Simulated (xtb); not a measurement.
# CH5GaS2 (SMILES [CH3][GaH][S]S): GFN2-xTB

Aim: a geometry optimisation of CH5GaS2. 

The results are computed with xtb 6.7.1 later snapshot.

### Step 1. Starting point

The species is CH5GaS2 (9 atoms), meant as a singlet with charge 0. SMILES: `[CH3][GaH][S]S`. The shape comes from a force field and isn't a relaxed structure. This is one conformer, not always the lowest. The run starts from this shape.

Bond lengths: Ga2–S3 1.945 Å, S3–S4 2.219 Å, C1–H5 1.167 Å, C1–H6 1.100 Å, C1–H7 1.110 Å, Ga2–H8 1.151 Å, S3–H8 1.445 Å, S4–H9 1.400 Å. Angles: Ga2–S3–S4 116.6°, Ga2–H8–S3 96.3°, Ga2–S3–H8 36.1°, S4–S3–H8 135.9°, S3–Ga2–H8 47.6°, S3–S4–H9 87.3°, H5–C1–H6 103.9°, H5–C1–H7 107.4°, H6–C1–H7 111.2°.

### Step 2. A geometry optimisation at GFN2-xTB

input.inp reads:

```
$chrg 0
$spin 0
$end
```

mol.coord reads:

```
$coord
     -1.134969510450      1.820751121077     -0.935603404302  c
     -0.792740109281      0.343741182069      3.324217225829  ga
      0.313316591463     -2.885233847079      1.962858525649  s
      4.080107675680     -2.955909604140      0.123399115938  s
     -2.700607604703      3.371460378945     -0.843762714645  h
     -1.373830892603      0.982090666968     -2.821928021904  h
      0.717529009520      2.790747540847     -0.764961135249  h
     -1.781444817685     -1.137048209187      2.073407503939  h
      2.839691447475     -2.418471494296     -2.149941411987  h
$end
```

Started as:

```
$ xtb mol.coord --gfn 2 -I input.inp -o tight > mol.out 2> xtb.err
```

Log:

```text
* xtb version 6.7.1
   ID    Z sym.   atoms
    1    6 c      1
    2   31 ga     2
    3   16 s      3, 4
    4    1 h      5-9

           -------------------------------------------------
          |                Calculation Setup                |
           -------------------------------------------------

          program call               : xtb mol.coord --gfn 2 -I input.inp -o tight
          coordinate file            : mol.coord
          omp threads                :                     1

           -------------------------------------------------
          |                 G F N 2 - x T B                 |
           -------------------------------------------------

      * Hamiltonian:
        H0-scaling (s, p, d)           1.850000    2.230000    2.230000
        zeta-weighting                 0.500000
      * Dispersion:
        s8                             2.700000
        a1                             0.520000
        a2                             5.000000
        s9                             5.000000
      * Repulsion:
        kExp                           1.500000    1.000000
        rExp                           1.000000
      * Coulomb:
        alpha                          2.000000
        third order                    shell-resolved
        anisotropic                    true
        a3                             3.000000
        a5                             4.000000
        cn-shift                       1.200000
        cn-exp                         4.000000
        max-rad                        5.000000

          ...................................................
          :                      SETUP                      :
          :.................................................:
          :  # basis functions                  39          :
          :  # atomic orbitals                  36          :
          :  # shells                           16          :
          :  # electrons                        24          :
          :  max. iterations                   250          :
          :  Hamiltonian                  GFN2-xTB          :
          :  restarted?                      false          :
          :  GBSA solvation                  false          :
          :  PC potential                    false          :
          :  electronic temp.          300.0000000     K    :
          :  accuracy                    1.0000000          :
          :  -> integral cutoff          0.2500000E+02      :
          :  -> integral neglect         0.1000000E-07      :
          :  -> SCF convergence          0.1000000E-05 Eh   :
          :  -> wf. convergence          0.1000000E-03 e    :
          :  Broyden damping             0.4000000          :
          :  net charge                          0          :
          :  unpaired electrons                  0          :
          ...................................................

 iter      E             dE          RMSdq      gap      omega  full diag
   1    -12.2586119 -0.122586E+02  0.109E+01    0.68       0.0  T
   2    -11.9408977  0.317714E+00  0.841E+00    0.51       1.0  T
   3    -12.1145818 -0.173684E+00  0.671E+00    0.70       1.0  T
[... 15 lines of this table left out ...]
  19    -12.2831240 -0.142143E-08  0.757E-05    0.32     440.1  T

   *** convergence criteria satisfied after 19 iterations ***

         #    Occupation            Energy/Eh            Energy/eV
      -------------------------------------------------------------
         1        2.0000           -0.7472596             -20.3340
       ...           ...                  ...                  ...
         6        2.0000           -0.4884110             -13.2903
         7        2.0000           -0.4651098             -12.6563
         8        2.0000           -0.4581180             -12.4660
[... 8 lines of this table left out ...]
        17                         -0.1285109              -3.4970
       ...                                ...                  ...
        36                          2.9085065              79.1445
      -------------------------------------------------------------
                  HL-Gap            0.0116850 Eh            0.3180 eV
             Fermi-level           -0.3518597 Eh           -9.5746 eV

 SCC (total)                   0 d,  0 h,  0 min,  0.007 sec
 SCC setup                      ...        0 min,  0.000 sec (  0.895%)
 Dispersion                     ...        0 min,  0.000 sec (  0.359%)
 classical contributions        ...        0 min,  0.000 sec (  0.078%)
 integral evaluation            ...        0 min,  0.001 sec ( 11.313%)
 iterations                     ...        0 min,  0.004 sec ( 66.908%)
 molecular gradient             ...        0 min,  0.001 sec ( 19.238%)
 printout                       ...        0 min,  0.000 sec (  1.063%)

[... 36 lines left out ...]
          :   energy convergence         0.1000000E-05 Eh   :
[... 27 lines left out ...]
 * total energy  :   -12.0982383 Eh     change        0.3305800E-11 Eh
[... 33 lines left out ...]
 * total energy  :   -12.2754993 Eh     change       -0.3576755E-01 Eh
[... 33 lines left out ...]
 * total energy  :   -12.3188975 Eh     change       -0.1657965E-01 Eh
[... 33 lines left out ...]
 * total energy  :   -12.3412569 Eh     change       -0.3358156E-02 Eh
[... 33 lines left out ...]
 * total energy  :   -12.3449769 Eh     change       -0.1409620E-02 Eh
[... 33 lines left out ...]
 * total energy  :   -12.3480005 Eh     change       -0.1228708E-02 Eh
[... 33 lines left out ...]
 * total energy  :   -12.3502053 Eh     change       -0.1363126E-02 Eh
[... 33 lines left out ...]
 * total energy  :   -12.3520875 Eh     change       -0.7505810E-03 Eh
[... 33 lines left out ...]
 * total energy  :   -12.3527363 Eh     change       -0.2612798E-03 Eh
[... 35 lines left out ...]
 * total energy  :   -12.3541784 Eh     change       -0.4961716E-03 Eh
[... 46 lines left out ...]
 * total energy  :   -12.3548851 Eh     change       -0.2892021E-03 Eh
[... 33 lines left out ...]
 * total energy  :   -12.3555096 Eh     change       -0.3043118E-03 Eh
[... 33 lines left out ...]
 * total energy  :   -12.3560279 Eh     change       -0.3508604E-03 Eh
[... 35 lines left out ...]
 * total energy  :   -12.3566398 Eh     change       -0.3388951E-03 Eh
[... 33 lines left out ...]
 * total energy  :   -12.3571314 Eh     change       -0.2254990E-03 Eh
[... 33 lines left out ...]
 * total energy  :   -12.3575644 Eh     change       -0.1692797E-03 Eh
[... 33 lines left out ...]
 * total energy  :   -12.3576643 Eh     change        0.1087878E-04 Eh
[... 37 lines left out ...]
 * total energy  :   -12.3578158 Eh     change       -0.3546719E-04 Eh
[... 37 lines left out ...]
 * total energy  :   -12.3579170 Eh     change       -0.5883383E-04 Eh
[... 37 lines left out ...]
 * total energy  :   -12.3579758 Eh     change       -0.3307061E-04 Eh
[... 33 lines left out ...]
 * total energy  :   -12.3580691 Eh     change       -0.4599511E-04 Eh
[... 46 lines left out ...]
 * total energy  :   -12.3581146 Eh     change       -0.1962855E-04 Eh
[... 37 lines left out ...]
 * total energy  :   -12.3581651 Eh     change       -0.2692248E-04 Eh
[... 37 lines left out ...]
 * total energy  :   -12.3582003 Eh     change       -0.1884451E-04 Eh
[... 37 lines left out ...]
 * total energy  :   -12.3582481 Eh     change       -0.2829617E-04 Eh
[... 37 lines left out ...]
 * total energy  :   -12.3582844 Eh     change       -0.1881616E-04 Eh
[... 36 lines left out ...]
 * total energy  :   -12.3582989 Eh     change       -0.5559621E-05 Eh
[... 35 lines left out ...]
 * total energy  :   -12.3583069 Eh     change       -0.2803374E-05 Eh
[... 36 lines left out ...]
 * total energy  :   -12.3583171 Eh     change       -0.2872298E-05 Eh
[... 36 lines left out ...]
 * total energy  :   -12.3583225 Eh     change       -0.3028434E-05 Eh
[... 34 lines left out ...]
 * total energy  :   -12.3583257 Eh     change       -0.1300108E-05 Eh
[... 21 lines left out ...]
   *** GEOMETRY OPTIMIZATION CONVERGED AFTER 62 ITERATIONS ***
[... 18 lines left out ...]
 final structure:
[... 47 lines left out ...]
          :  -> SCF convergence          0.1000000E-05 Eh   :
[... 11 lines left out ...]
   *** convergence criteria satisfied after 3 iterations ***
[... 1 line left out ...]
         #    Occupation            Energy/Eh            Energy/eV
      -------------------------------------------------------------
         1        2.0000           -0.7476155             -20.3437
       ...           ...                  ...                  ...
         6        2.0000           -0.4905150             -13.3476
         7        2.0000           -0.4668490             -12.7036
         8        2.0000           -0.4287571             -11.6671
[... 8 lines of this table left out ...]
        17                         -0.1498077              -4.0765
       ...                                ...                  ...
        36                          0.6660575              18.1243
      -------------------------------------------------------------
                  HL-Gap            0.0475082 Eh            1.2928 eV
             Fermi-level           -0.2979376 Eh           -8.1073 eV

 SCC (total)                   0 d,  0 h,  0 min,  0.003 sec
 SCC setup                      ...        0 min,  0.000 sec (  1.246%)
 Dispersion                     ...        0 min,  0.000 sec (  0.454%)
 classical contributions        ...        0 min,  0.000 sec (  0.186%)
 integral evaluation            ...        0 min,  0.001 sec ( 23.334%)
 iterations                     ...        0 min,  0.001 sec ( 31.682%)
 molecular gradient             ...        0 min,  0.001 sec ( 40.632%)
 printout                       ...        0 min,  0.000 sec (  2.138%)

         :::::::::::::::::::::::::::::::::::::::::::::::::::::
         ::                     SUMMARY                     ::
         :::::::::::::::::::::::::::::::::::::::::::::::::::::
         :: total energy             -12.358326270080 Eh    ::
         :: gradient norm              0.000194061123 Eh/a0 ::
         :: HOMO-LUMO gap              1.292762650514 eV    ::
         ::.................................................::
         :: SCC energy               -12.429327482541 Eh    ::
         :: -> isotropic ES            0.016802549849 Eh    ::
         :: -> anisotropic ES          0.001472319652 Eh    ::
         :: -> anisotropic XC          0.007336113877 Eh    ::
         :: -> dispersion             -0.006919078815 Eh    ::
         :: repulsion energy           0.071001212461 Eh    ::
         :: add. restraining           0.000000000000 Eh    ::
         :: total charge              -0.000000000000 e     ::
         :::::::::::::::::::::::::::::::::::::::::::::::::::::

           -------------------------------------------------
          |                Property Printout                |
           -------------------------------------------------

    * Orbital Energies and Occupations

         #    Occupation            Energy/Eh            Energy/eV
      -------------------------------------------------------------
         1        2.0000           -0.7476155             -20.3437
         2        2.0000           -0.7288119             -19.8320
         3        2.0000           -0.5381222             -14.6431
[... 19 lines of this table left out ...]
        23                         -0.0161674              -0.4399
       ...                                ...                  ...
        36                          0.6660575              18.1243
      -------------------------------------------------------------
                  HL-Gap            0.0475082 Eh            1.2928 eV
             Fermi-level           -0.2979376 Eh           -8.1073 eV

     #   Z          covCN         q      C6AA      α(0)
     1   6          3.569    -0.259    26.762     7.529
     2  31          0.937     0.208   321.877    45.860
     3  16          1.926    -0.162   147.880    20.467
[... 5 lines of this table left out ...]
     9   1          0.922     0.173     1.247     1.746

 Mol. C6AA /au·bohr⁶  :       2891.657172
 Mol. C8AA /au·bohr⁸  :     164280.558020
 Mol. α(0) /au        :        105.907306

Wiberg/Mayer (AO) data.
largest (>0.10) Wiberg bond orders for each atom

 ---------------------------------------------------------------------------
     #   Z sym  total        # sym  WBO       # sym  WBO       # sym  WBO
 ---------------------------------------------------------------------------
     1   6      3.786 --     2      0.953     7      0.938     6      0.935
                             5      0.929
     2  31      1.305 --     1      0.953
     3  16      2.228 --     4      1.218     8      0.905
     4  16      2.261 --     3      1.218     9      0.933
[... 4 lines of this table left out ...]
     9   1      0.970 --     4      0.933
 ---------------------------------------------------------------------------

Topologies differ in total number of bonds
Writing topology from bond orders to xtbtopo.mol

molecular dipole:
                 x           y           z       tot (Debye)
 q only:        0.314      -0.128       0.280
   full:        0.163       0.218       0.020       0.693
molecular quadrupole (traceless):
                xx          xy          yy          xz          yz          zz
 q only:        1.166       0.601      -3.910      -2.795       4.431       2.744
  q+dip:       -0.263      -0.748      -5.307      -3.016       4.311       5.569
   full:        1.837      -0.262      -3.798      -4.306       5.215       1.961

           -------------------------------------------------
          |                Geometry Summary                 |
           -------------------------------------------------

      molecular mass/u    :      150.9030805
   center of mass at/Å    :        0.2791946      -0.2580659       1.0135555
  moments of inertia/u·Å² :        0.1370351E+03   0.4018415E+03   0.4395622E+03
rotational constants/cm⁻¹ :        0.1230169E+00   0.4195094E-01   0.3835096E-01

 * 6 selected distances

     #   Z          #   Z                                           value/Å
     3  16          4  16                                         2.0453297 (max)
     1   6          5   1                                         1.1027980
     1   6          6   1                                         1.1024363
     1   6          7   1                                         1.1008557 (min)
     3  16          8   1                                         1.3459536
     4  16          9   1                                         1.3411065

 * 3 distinct bonds (by element types)

   Z      Z             #   av. dist./Å        max./Å        min./Å
   1 H    6 C           3     1.1020300     1.1027980     1.1008557
   1 H   16 S           2     1.3435300     1.3459536     1.3411065
  16 S   16 S           1     2.0453297     2.0453297     2.0453297

optimized geometry written to: xtbopt.coord

           -------------------------------------------------
          | TOTAL ENERGY              -12.358326270080 Eh   |
          | GRADIENT NORM               0.000194061123 Eh/α |
          | HOMO-LUMO GAP               1.292762650514 eV   |
           -------------------------------------------------

------------------------------------------------------------------------
------------------------------------------------------------------------
 total:
 * wall-time:     0 d,  0 h,  0 min,  0.255 sec
 *  cpu-time:     0 d,  0 h,  0 min,  0.255 sec
 * ratio c/w:     1.000 speedup
 SCF:
 * wall-time:     0 d,  0 h,  0 min,  0.007 sec
 *  cpu-time:     0 d,  0 h,  0 min,  0.007 sec
 * ratio c/w:     1.000 speedup
 ANC optimizer:
 * wall-time:     0 d,  0 h,  0 min,  0.242 sec
 *  cpu-time:     0 d,  0 h,  0 min,  0.242 sec
 * ratio c/w:     1.000 speedup
```

Standard error:

```text
normal termination of xtb
```

It took 0.27 s on 1 thread of Arm Neoverse V2, shared host.

Steps, from the record of the run:

```tsv
step	energy from the first frame kept (eV)
0	0.0000
3	-5.5533
6	-6.6129
9	-6.7629
12	-6.8564
15	-6.9181
18	-6.9645
21	-6.9924
24	-7.0148
27	-7.0387
30	-7.0566
33	-7.0625
36	-7.0662
39	-7.0691
42	-7.0716
45	-7.0734
48	-7.0752
51	-7.0765
54	-7.0768
57	-7.0772
60	-7.0773
61	-7.0774
```

After the run. Bond lengths: C1–Ga2 2.173 Å, S3–S4 2.045 Å, C1–H5 1.103 Å, C1–H6 1.102 Å, C1–H7 1.101 Å, S3–H8 1.346 Å, S4–H9 1.341 Å. Angles: Ga2–C1–H5 105.0°, Ga2–C1–H6 115.7°, Ga2–C1–H7 119.4°, S3–S4–H9 98.2°, S4–S3–H8 97.7°, H5–C1–H6 104.4°, H5–C1–H7 104.6°, H6–C1–H7 106.2°.

### Step 3. Summary of results

At GFN2-xTB:

| quantity | value |
| --- | --- |
| total energy at the end | -12.35833 Eh |
| dipole moment | 0.69 D |
| HOMO energy | -8.75 eV |
| LUMO energy | -7.46 eV |
| HOMO–LUMO gap | 1.29 eV |
| dispersion energy | -18.17 kJ/mol |
| mean polarisability (D4 model) | 105.9 bohr³ |

At the final geometry: Bond lengths: C1–Ga2 2.173 Å, S3–S4 2.045 Å, C1–H5 1.103 Å, C1–H6 1.102 Å, C1–H7 1.101 Å, S3–H8 1.346 Å, S4–H9 1.341 Å. Angles: Ga2–C1–H5 105.0°, Ga2–C1–H6 115.7°, Ga2–C1–H7 119.4°, S3–S4–H9 98.2°, S4–S3–H8 97.7°, H5–C1–H6 104.4°, H5–C1–H7 104.6°, H6–C1–H7 106.2°. The optimisation took 62 steps and changed the energy by -7.077 eV. Bonds broke or formed on the way.
